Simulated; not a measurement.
# NbCuP2: further runs on a relaxed guess

The task, for NbCuP2: compute bands, density of states and charges, tighten the relaxation, compute its phonons and see how the gap depends on the functional.

Program: an electronic-structure code. Level of theory: DFT PBE, scalar-relativistic, plane waves, PAW, unless a step names another level. These are calculated values, not measurements.

## Step 1: The structure to begin with

Symmetry: P-6m2, No. 187, hexagonal system. The conventional cell has a = 3.570 Å, b = 3.570 Å, c = 5.533 Å, α = 90.00°, β = 90.00°, γ = 120.00°. Around Nb (site symmetry -6m2) lie 6 P at 2.54 Å and 2 Cu at 2.77 Å. Around Cu (site symmetry -6m2) lie 6 P at 2.43 Å and 2 Nb at 2.77 Å. Around P (site symmetry 3m) lie 3 Cu at 2.43 Å and 3 Nb at 2.54 Å and 1 P at 2.56 Å.

Coordinates:

```xyz
4
Lattice="3.5702 0.0000 0.0000 -1.7851 3.0919 0.0000 0.0000 0.0000 5.5332" Properties=species:S:1:pos:R:3 pbc="T T T"
Nb    0.0000    0.0000    2.7666
Cu    0.0000    0.0000    0.0000
P     1.7851    1.0306    4.2548
P     1.7851    1.0306    1.2783
```

The cell was relaxed beforehand at this level, from a generated guess; it needn't be the stable form of this composition. At a tolerance of 0.05 Å it has space group P-6m2 (No. 187); it has 15.27 Å³/atom, an uncorrected energy of -0.50 eV/atom over the elements.

## Step 2: Static run: bands, density of states and charges

Contents of input.yaml:

```yaml
crystal:
  lattice:
    - [3.5702097017, -2.89e-08, 0.0]
    - [-1.7851048259, 3.091892313, 0.0]
    - [0.0, 0.0, 5.5331669]
  atoms:
    - { symbol: Nb, position: [0.0, 0.0, 0.5] }
    - { symbol: Cu, position: [0.0, 0.0, 0.0] }
    - { symbol: P, position: [0.6666666667, 0.3333333333, 0.768971] }
    - { symbol: P, position: [0.6666666667, 0.3333333333, 0.231029] }
basis:
  ecutwfc: 420
kpoints:
  mp_grid: { grid: [18, 18, 8] }
  band_path:
    path:
      - [[0.0, 0.0, 0.0], [0.5, 0.0, 0.0], [0.33333333, 0.33333333, 0.0], [0.0, 0.0, 0.0], [0.0, 0.0, 0.5], [0.5, 0.0, 0.5], [0.33333333, 0.33333333, 0.5], [0.0, 0.0, 0.5]]
      - [[0.5, 0.0, 0.5], [0.5, 0.0, 0.0]]
      - [[0.33333333, 0.33333333, 0.5], [0.33333333, 0.33333333, 0.0]]
    npoints: 14
hamiltonian:
  xc: pbe
scf:
  occupations: { method: gaussian, width: 0.1 }
  n_extra_bands: 10
output:
  forces: true
  stress: true
  eigenvalues: true
  populations: true
  dos: { projected: true, de: 0.02, nscf_kmesh: { grid: [22, 22, 10] } }
  bader: true
  write_density: true
  write_potential: true
  elf: true
  volumetric_format: npy
```

On the command line:

```console
$ dft run input.yaml --threads 1 --pin off --max-ram 3072MiB --backend cpu --events-out ev --progress --plain --runs-dir out
```

Output:

```text
Warning: RAYON_NUM_THREADS=1 ignored (pool sized by the plan → 1); use --threads N
scf.n_extra_bands = 10 over 21 filled bands (N_el = 42.0): the run solves 31 bands
Engine: dft, x86_64-unknown-linux-gnu
Pseudopotentials: kind: paw
Pseudopotential: Nb, paw, valence charge 13, recommended cutoff 420 eV (normal), Nb.paw
Pseudopotential: Cu, paw, valence charge 19, recommended cutoff 420 eV (normal), Cu.paw
Pseudopotential: P, paw, valence charge 5, recommended cutoff 420 eV (normal), P.paw
Functional definition: PBE
  parameter kappa = 0.804
  parameter beta = 0.06672455060314922
  exchange = pbe_x(kappa = kappa, mu = beta*pi^2/3)
  correlation = pbe_c(beta = beta)
Crystal: 4 atoms, lattice volume = 61.079 Å³
Basis set: ecut = 420 eV, 1153 PW (Γ), exchange–correlation on 48×48×80 points (8 copies of the dense FFT grid, shifted against one another)
Bands: 31, of which v1, the nominal top of the filled ones, is band 21 counted from 1 (20 counted from 0)
Symmetry: 12 space group operations
Space group: P-6m2 (ITA 187), of the structure as read, at distance tolerance 3.9e-5 Å
k-points: 185 of 2592 (time reversal used)
Non-local potential: Nb, projectors of the file, l = 0: 3, l = 1: 2, l = 2: 2, l = 3: 1
Non-local potential: Cu, projectors of the file, l = 0: 3, l = 1: 2, l = 2: 3, l = 3: 1
Non-local potential: P, projectors of the file, l = 0: 2, l = 1: 2, l = 2: 2
PAW form: soft (Blöchl's): semilocal exchange-correlation on the pseudo side does not see the compensation charge
PAW one-centre angular grid: Nb, 590 points (default); XC on 64 Gauss nodes
PAW one-centre angular grid: Cu, 590 points (default); XC on 64 Gauss nodes
PAW one-centre angular grid: P, 110 points (default); XC on 64 Gauss nodes
Initial density: superposition of atomic densities (neutral atoms: chi_scale 0, normalization atom), corrected by the library's trained network
Initial wavefunctions: pseudopotential atomic-orbital guess
Functional: x = pbe(κ = 0.804, μ = 0.2195149727645171), c = pbe(β = 0.06672455060314922)
SCF iter   1: F=—  HF=-12690.816753 eV  |F-HF|=—  |Δ(HF+E_count)|=         —  Δρ=7.34e-3  dr2=2.58e-2  ethr=1.77e-3  ⟨swp⟩=6.3  Hψ=27172  notcnv=0  defer=138
preconditioner: auto → Kerker (q_TF=auto, 2.563 Å⁻¹)  [metal: Δε(μ)=0.014 eV  Ē_g=9.622 eV  σ=0.100 eV  W_gap=0.08  n_scr=22 (ndim 8)  ℏωp=24.2 eV  f_vac=0.000  D(μ)=0.52/eV (n_scr^D=2)]
SCF iter   2: F=—  HF=-12690.817297 eV  |F-HF|=—  |Δ(HF+E_count)|=   5.44e-4  Δρ=2.61e-3  dr2=2.52e-3  ethr=6.14e-5  ⟨swp⟩=2.0  Hψ=9410  notcnv=0  defer=160
SCF iter   3: F=—  HF=-12690.817792 eV  |F-HF|=—  |Δ(HF+E_count)|=   4.95e-4  Δρ=1.57e-3  dr2=1.49e-3  ethr=6.00e-6  ⟨swp⟩=2.1  Hψ=7182  notcnv=0  defer=160
SCF iter   4: F=—  HF=-12690.817936 eV  |F-HF|=—  |Δ(HF+E_count)|=   1.44e-4  Δρ=2.44e-4  dr2=3.85e-5  ethr=3.55e-6  ⟨swp⟩=2.0  Hψ=7003  notcnv=0  defer=160
SCF iter   5: F=—  HF=-12690.817952 eV  |F-HF|=—  |Δ(HF+E_count)|=   1.65e-5  Δρ=1.53e-4  dr2=8.32e-6  ethr=9.16e-8  ⟨swp⟩=2.0  Hψ=7588  notcnv=0  defer=160
SCF iter   6: F=—  HF=-12690.817951 eV  |F-HF|=—  |Δ(HF+E_count)|=   1.25e-6  Δρ=1.21e-5  dr2=1.14e-7  ethr=1.98e-8  ⟨swp⟩=2.0  Hψ=6488  notcnv=0  defer=160
SCF iter   7: F=-12690.817951 eV  HF=-12690.817951 eV  |F-HF|=1.96e-8  |Δ(HF+E_count)|=   7.15e-8  Δρ=5.66e-6  dr2=3.73e-8  ethr=2.38e-10  ⟨swp⟩=13.2  Hψ=37869  notcnv=0
SCF 1 converged in 7 iterations: F = -12690.817951 eV  dr2 = 3.73e-8
NSCF: frozen V_eff on 129 k-points
NSCF: frozen V_eff on 312 k-points
SCF converged after 7 iterations
Free energy (F): -12690.817951 eV
Harris-Foulkes:  -12690.817951 eV  (|F-HF|=1.96e-8)
Internal energy: -12690.815239 eV  (E = F + TS)
E sigma→0 (E₀):  -12690.816595 eV
Entropy (-TS):   -0.002713 eV (-0.678 meV/atom)
Fermi energy:    13.985853 eV
--- Per-component energies (eV) ---
  E_band       = -492.279259
  E_kinetic    = 838.205460
  E_local      = -6392.683126  (includes V_loc(G=0)·N_el)
  E_nonlocal   = 576.076740
  E_hartree    = 2756.466656
  E_xc         = -390.442508
  E_vxc        = -453.373715  (∫ρ·V_xc dr)
  E_paw        = -5874.427842  (= ΣΔE_a)
  E_vpaw       = -573.426323  (= ΣTr[D̂ρ^β])
  E_aug_tail   = 0.000302  (compensation charges beyond the density's cutoff)
  E_ewald      = -4204.010922
  E_smearing   = -0.002713  (= −TS)
  E_closure    = -0.000000  (closes the sum)
  Σ components = -12690.817951   (vs F -12690.817951, Δ=0.00e0)
--- Forces (eV/Å), atoms counted from 1 ---
  atom   1  Nb    -0.00000000     0.00000000     0.00000000
  atom   2  Cu    -0.00000000    -0.00000000     0.00000000
  atom   3  P     -0.00000000     0.00000000     0.00000919
  atom   4  P     -0.00000000     0.00000000    -0.00000919
  max |Σ_I F_I| component: 1.94e-16 eV/Å
--- Stress (GPa, compression-positive) ---
       -0.004012       0.000000       0.000000
        0.000000      -0.004012       0.000000
        0.000000       0.000000       0.019888
  P = ⅓ Tr σ = 0.0040 GPa (0.040 kbar)
--- Band table (eV; the first three rows and the last of 185) ---
  k-point 0: bands = ["-99.5221", "-56.9457", "-56.8750", "-56.8750", "-41.2935", "-17.4941", "-17.3156", "-17.3156", "0.0660", "3.9140", "6.3334", "9.2780", "9.2780", "9.6015", "9.6719", "9.6719", "11.5878", "11.5878", "13.0404", "13.0404", "14.4964", "15.7891", "15.7891", "16.4666", "16.6593", "16.6593", "17.4231", "20.1511", "20.1511", "21.4045", "21.5627"]
  k-point 1: bands = ["-99.5221", "-56.9457", "-56.8750", "-56.8750", "-41.2935", "-17.4947", "-17.3157", "-17.3157", "0.1391", "3.5575", "6.7738", "9.2941", "9.2941", "9.6355", "9.6948", "9.6948", "11.5644", "11.5644", "12.8928", "12.8928", "14.1750", "15.9663", "15.9663", "16.2926", "16.6733", "16.6733", "17.5909", "20.3005", "20.3005", "20.4076", "22.5007"]
  k-point 2: bands = ["-99.5222", "-56.9457", "-56.8750", "-56.8750", "-41.2935", "-17.4962", "-17.3157", "-17.3157", "0.3496", "2.8783", "7.6949", "9.3354", "9.3354", "9.7173", "9.7522", "9.7522", "11.5094", "11.5094", "12.5829", "12.5829", "13.3226", "16.1721", "16.1721", "16.1978", "16.9328", "16.9328", "17.7034", "19.4225", "20.6249", "20.6249", "23.2750"]
  k-point 184: bands = ["-99.5222", "-56.9457", "-56.8757", "-56.8757", "-41.2770", "-17.4708", "-17.4552", "-17.4376", "2.1517", "3.6311", "8.0110", "8.3196", "8.7292", "9.2230", "9.4741", "9.8177", "10.2697", "10.3251", "11.5456", "11.8437", "13.4466", "14.4612", "14.6202", "14.7656", "18.0703", "18.2306", "19.6341", "21.5009", "22.2036", "22.7674", "23.0815"]
--- Löwdin populations: 4 sites ---
  site symbol       q [e]
     0     Nb     13.0001
     1     Cu     18.3152
     2      P      5.1796
     3      P      5.1796
  spilling = 0.007750 (of n_electrons = 42.000000)
--- Bader charges: 4 sites ---
  site symbol  charge [e]  shift [e]
     0     Nb      1.2425     0.0020
     1     Cu      0.2547     0.0078
     2      P     -0.7486     0.0049
     3      P     -0.7486     0.0049
  estimated error of the sums over rays = 8.9e-4 e
```

It took 2 min on 1 thread of Intel Xeon Platinum 8259CL at 2.50GHz (Skylake/Cascade Lake), shared host; peak memory 0.7 GiB.

Per atom:

```
atom  Löwdin electrons  Bader charge (e)  Bader volume (Å³)
 Nb1             13.00             +1.24               14.2
 Cu2             18.32             +0.25               11.7
  P3              5.18             -0.75               17.6
  P4              5.18             -0.75               17.6
```

The Löwdin counts miss 0.33 of the 42 electrons, which the atomic orbitals do not span, so they are no charges.

bands.tsv at the labelled points (eV, zero at the Fermi level; the bands nearest the Fermi level):

| point | band 18 | band 19 | band 20 | band 21 | band 22 | band 23 | band 24 | band 25 |
| --- | --- | --- | --- | --- | --- | --- | --- | --- |
| Γ | -2.40 | -0.94 | -0.94 | 0.51 | 1.80 | 1.80 | 2.48 | 2.67 |
| M | -3.01 | -2.42 | -1.68 | -1.43 | 1.54 | 1.75 | 2.10 | 2.94 |
| K | -2.89 | -2.81 | -2.36 | -0.45 | 0.65 | 1.26 | 3.00 | 3.19 |
| Γ | -2.40 | -0.94 | -0.94 | 0.51 | 1.80 | 1.80 | 2.48 | 2.67 |
| A | -2.54 | -2.20 | -1.79 | -1.79 | 2.16 | 2.16 | 2.40 | 3.42 |
| L | -3.19 | -2.92 | -2.13 | -0.38 | 0.73 | 1.78 | 2.08 | 2.22 |
| H | -3.66 | -2.44 | -2.14 | -0.54 | 0.47 | 0.63 | 0.78 | 4.08 |
| A | -2.54 | -2.20 | -1.79 | -1.79 | 2.16 | 2.16 | 2.40 | 3.42 |
| L | -3.19 | -2.92 | -2.13 | -0.38 | 0.73 | 1.78 | 2.08 | 2.22 |
| M | -3.01 | -2.42 | -1.68 | -1.43 | 1.54 | 1.75 | 2.10 | 2.94 |
| H | -3.66 | -2.44 | -2.14 | -0.54 | 0.47 | 0.63 | 0.78 | 4.08 |
| K | -2.89 | -2.81 | -2.36 | -0.45 | 0.65 | 1.26 | 3.00 | 3.19 |

States per cell in windows of 1 eV, from dos.tsv and pdos.tsv (zero at the Fermi level):

| from | to | total | Nb 4d | Cu 3d | P 3p |
| --- | --- | --- | --- | --- | --- |
| -8 | -7 | 0.23 | 0.02 | 0.01 | 0.14 |
| -7 | -6 | 2.01 | 0.28 | 0.20 | 1.19 |
| -6 | -5 | 2.32 | 0.38 | 0.71 | 1.06 |
| -5 | -4 | 6.31 | 0.60 | 3.71 | 1.76 |
| -4 | -3 | 3.51 | 0.26 | 2.54 | 0.57 |
| -3 | -2 | 3.94 | 0.97 | 1.67 | 1.10 |
| -2 | -1 | 2.73 | 1.21 | 0.56 | 0.78 |
| -1 | 0 | 0.95 | 0.41 | 0.14 | 0.30 |
| 0 | 1 | 1.21 | 0.52 | 0.08 | 0.35 |
| 1 | 2 | 3.49 | 1.94 | 0.09 | 0.75 |
| 2 | 3 | 1.88 | 0.92 | 0.04 | 0.51 |
| 3 | 4 | 2.81 | 0.95 | 0.04 | 1.08 |
| 4 | 5 | 1.75 | 0.31 | 0.02 | 0.46 |
| 5 | 6 | 1.66 | 0.23 | 0.01 | 0.38 |

Below -8 eV lie 20 or so more states.

Density in a lattice plane of the grid's cell (edges 3.57 and 5.53 Å, at 0.000 of the third edge), which holds Nb and Cu.

Ten even steps from '0' (0.14 e/Å³) to '9' (70.00 e/Å³):
```
5310000000000013
0000000000000000
0000000000000000
0000000000000000
0000000000000000
0000000000000000
0000000000000000
0000000000000000
0000000000000000
0000000000000000
0000000000000000
0000000000000000
0000000000000000
0000000000000000
0000000000000000
0000000000000000
0000000000000000
0000000000000000
5310000000000013
9610000000000016
```
Columns run along the first of these edges and rows up along the second, over one cell in 16 and 20 even steps from the bottom left corner. Atoms in the plane (fractional): Nb at (1.00, 0.50), Cu at (1.00, 0.00).

ELF in the same plane.

Ten even steps from ' ' (0.04) to '@' (0.93):
```
##**--......::::::::::......--**
--::......::--======--::......::
........--==++++**++++==--......
::::::--==****########**==--::::
::::::--++**##########**++--::::
......::--++##########++--::....
++++--::::--++**##**++--::::--++
%%%%##++::::--++++++--::::++##%%
==**####==..::--==--::..==####**
  --####==....::--::....==####--
==**####==..::--==--::..==####**
%%%%##++::::--++++++--::::++##%%
++++--::::--++**##**++--::::--++
......::--++##########++--::....
::::::--++**##########**++--::::
::::::--==****########**==--::::
........--==++++**++++==--......
--::......::--======--::......::
##**--......::::::::::......--**
@@%%==::......::::::......::==%%
```
Columns run along the first of these edges and rows up along the second, over one cell in 16 and 20 even steps from the bottom left corner. Atoms in the plane (fractional): Nb at (1.00, 0.50), Cu at (1.00, 0.00).

Both are smooth fields of the valence electrons: close to the nuclei they are not physical.

The highest ELF values outside the cores: 0.87 beside P, off the lines to its neighbours, 0.9 Å from P.

## Step 3: Relaxing to 0.001 eV/Å, on the response runs' mesh and smearing

Contents of input.yaml:

```yaml
crystal:
  lattice:
    - [3.5702097017, -2.89e-08, 0.0]
    - [-1.7851048259, 3.091892313, 0.0]
    - [0.0, 0.0, 5.5331669]
  atoms:
    - { symbol: Nb, position: [0.0, 0.0, 0.5] }
    - { symbol: Cu, position: [0.0, 0.0, 0.0] }
    - { symbol: P, position: [0.6666666667, 0.3333333333, 0.768971] }
    - { symbol: P, position: [0.6666666667, 0.3333333333, 0.231029] }
basis:
  ecutwfc: 420
kpoints:
  mp_grid: { grid: [18, 18, 8] }
hamiltonian:
  xc: pbe
scf:
  occupations: { method: fermi_dirac, width: 0.15 }
output:
  forces: true
  stress: true
  eigenvalues: true
relax:
  adjacent_minimum: "off"
  f_tol: 0.001
  max_steps: 60
  cell: { stress_tol: 0.01 }
```

On the command line:

```console
$ dft run input.yaml --threads 1 --pin off --max-ram 3072MiB --backend cpu --events-out ev --progress --plain --runs-dir out
```

Output (excerpt; [...] marks lines left out):

```text
Warning: RAYON_NUM_THREADS=1 ignored (pool sized by the plan → 1); use --threads N
[...]
[... 5 set-up lines as earlier in the session ...]
[...]
Crystal: 4 atoms, lattice volume = 61.079 Å³
Basis set: ecut = 420 eV, 1153 PW (Γ), exchange–correlation on 48×48×80 points (8 copies of the dense FFT grid, shifted against one another)
Bands: 26, of which v1, the nominal top of the filled ones, is band 21 counted from 1 (20 counted from 0)
[... 2 set-up lines as earlier in the session ...]
k-points: 185 of 2592 (time reversal used)
[...]
--- Stress (GPa, compression-positive) ---
       -0.004055       0.000000      -0.000000
        0.000000      -0.004055       0.000000
       -0.000000       0.000000      -0.002854
  P = ⅓ Tr σ = -0.0037 GPa (-0.037 kbar)
--- Band table (eV; the first three rows and the last of 185) ---
[... band rows left out ...]
[...]
--- Relaxed structure (4 steps of the walk, 4 accepted, 1 SCFs on fresh bases) ---
  F+E_penalty+E_count = -12690.83714078 eV   max|allowed force component| = 1.913e-4 eV/Å   (the final SCF, on the basis selected at the relaxed cell)
  cell:  # Å, volume = 61.1747 Å³
    - [3.569837670818287, -2.8851882246534638e-8, 0.0]
    - [-1.7849188104226803, 3.091570124741248, 0.0]
    - [0.0, 0.0, 5.54299304843114]
  atoms:
    - { symbol: Nb, position: [-2.7755575615628914e-17, -3.6335650776970034e-34, 0.5000000000000001] }
    - { symbol: Cu, position: [-2.7755575615628914e-17, 7.993842344413942e-34, -1.2246627836283782e-21] }
    - { symbol: P, position: [0.6666666666666667, 0.33333333333333337, 0.7682813770929926] }
    - { symbol: P, position: [0.6666666666666667, 0.33333333333333337, 0.23171862290700765] }
```

Wall time 2.3 min (1 thread of Intel Xeon Platinum 8259CL at 2.50GHz (Skylake/Cascade Lake), shared host); peak memory 0.59 GiB.

The steps of the relaxation:

```csv
step,energy from step 1 (eV/cell),largest force component (eV/Å),pressure (GPa),volume (Å³)
1,0.0000,0.0345,0.17,61.08
2,-0.0001,0.0290,0.07,61.12
3,-0.0002,0.0031,0.02,61.17
4,-0.0002,0.0002,0.00,61.17
5,-0.0002,0.0002,0.00,61.17
```

Step 1 is the start. Step 5 repeats the geometry before it on a plane-wave basis chosen anew for that cell, so its energy need not be comparable with the rows above.

|  | before | after | change |
| --- | --- | --- | --- |
| a (Å) | 3.570 | 3.570 | 0.0 % |
| b (Å) | 3.570 | 3.570 | 0.0 % |
| c (Å) | 5.533 | 5.543 | +0.2 % |
| volume (Å³/atom) | 15.27 | 15.29 | +0.2 % |
| shortest distance (Å) | 2.425 | 2.429 | +0.1 % |
| space group (0.01 Å) | P-6m2 | P-6m2 | same |

The run keeps the 12 symmetry operations of the start, so it could not have lowered the symmetry.

## Step 4: Changed: ecutwfc 200 eV, scf.algorithm density_mixing, n_extra_bands 2

Contents of input.yaml:

```yaml
crystal:
  lattice:
    - [3.5698376708, -2.89e-08, 0.0]
    - [-1.7849188104, 3.0915701247, 0.0]
    - [0.0, 0.0, 5.5429930484]
  atoms:
    - { symbol: Nb, position: [0.0, 0.0, 0.5] }
    - { symbol: Cu, position: [0.0, 0.0, 0.0] }
    - { symbol: P, position: [0.6666666667, 0.3333333333, 0.7682813771] }
    - { symbol: P, position: [0.6666666667, 0.3333333333, 0.2317186229] }
basis:
  ecutwfc: "200 eV"
kpoints:
  mp_grid: { grid: [18, 18, 8] }
hamiltonian:
  xc: pbe
scf:
  occupations: { method: fermi_dirac, width: 0.15 }
  algorithm: density_mixing
  n_extra_bands: 2
output:
  forces: true
  eigenvalues: true
  stress: true
```

On the command line:

```console
$ dft run input.yaml --threads 1 --pin off --max-ram 3072MiB --backend cpu --events-out ev --progress --plain --runs-dir out
```

Output (excerpt; [...] marks lines left out):

```text
Warning: basis.ecutwfc = 200 eV is below the records' recommended 420 eV, and the density's cutoff is lower with it unless basis.ecutrho_ratio is high enough to keep the records' density cutoff: compare with a run at a higher cutoff
Warning: RAYON_NUM_THREADS=1 ignored (pool sized by the plan → 1); use --threads N
scf.n_extra_bands = 2 over 21 filled bands (N_el = 42.0): the run solves 23 bands
[...]
[... 5 set-up lines as earlier in the session ...]
[...]
Crystal: 4 atoms, lattice volume = 61.175 Å³
Basis set: ecut = 200 eV, 391 PW (Γ), exchange–correlation on 36×36×54 points (8 copies of the dense FFT grid, shifted against one another)
Bands: 23, of which v1, the nominal top of the filled ones, is band 21 counted from 1 (20 counted from 0)
[...]
[... 1 set-up line as earlier in the session ...]
k-points: 185 of 2592 (time reversal used)
[...]
SCF iter   1: F=—  HF=-12674.960930 eV  |F-HF|=—  |Δ(HF+E_count)|=         —  Δρ=1.07e-1  dr2=2.96e0  ethr=1.77e-3  ⟨swp⟩=5.2  Hψ=17182  notcnv=0
[...]
SCF iter   9: F=-12672.225054 eV  HF=-12672.225054 eV  |F-HF|=1.22e-8  |Δ(HF+E_count)|=   1.20e-7  Δρ=5.02e-6  dr2=2.97e-8  ethr=2.38e-10  ⟨swp⟩=4.7  Hψ=16616  notcnv=0
[...]
SCF converged after 9 iterations
Free energy (F): -12672.225054 eV
[...]
E sigma→0 (E₀):  -12672.202963 eV
Entropy (-TS):   -0.044181 eV (-11.045 meV/atom)
Fermi energy:    13.617616 eV
[...]
--- Forces (eV/Å), atoms counted from 1 ---
  atom   1  Nb     0.00000000     0.00000000     0.00000000
  atom   2  Cu     0.00000000     0.00000000     0.00000000
  atom   3  P      0.00000000     0.00000000    -0.10833877
  atom   4  P      0.00000000     0.00000000     0.10833877
[...]
--- Stress (GPa, compression-positive) ---
       -1.648164       0.000000       0.000000
        0.000000      -1.648164       0.000000
        0.000000       0.000000      -2.656442
  P = ⅓ Tr σ = -1.9843 GPa (-19.843 kbar)
--- Band table (eV; the first three rows and the last of 185) ---
[... band rows left out ...]
[...]
```

It took 12 s on 1 thread of Intel Xeon Platinum 8259CL at 2.50GHz (Skylake/Cascade Lake), shared host; peak memory 0.42 GiB.

```
    run     ending  energy change  pressure (GPa)  gap (eV)  force (eV/Å)  cycles     time
 step 3  converged              0             0.0      0.00          0.00      35  2.3 min
variant  converged  +4.65 eV/atom            -2.0      0.00          0.11       9     12 s
```

Changing the cutoff, solver and band count moves the energy by +4.65 eV/atom, and the pressure goes from 0.0 to -2.0 GPa and the largest force goes from 0.00 to 0.11 eV/Å. The lower cutoff gives the higher energy: the smaller basis describes the state less well. The log warns that the cutoff is under what these potentials recommend, so the shift is basis error. The variant is not converged in its settings.

[end of part 1 of 2]
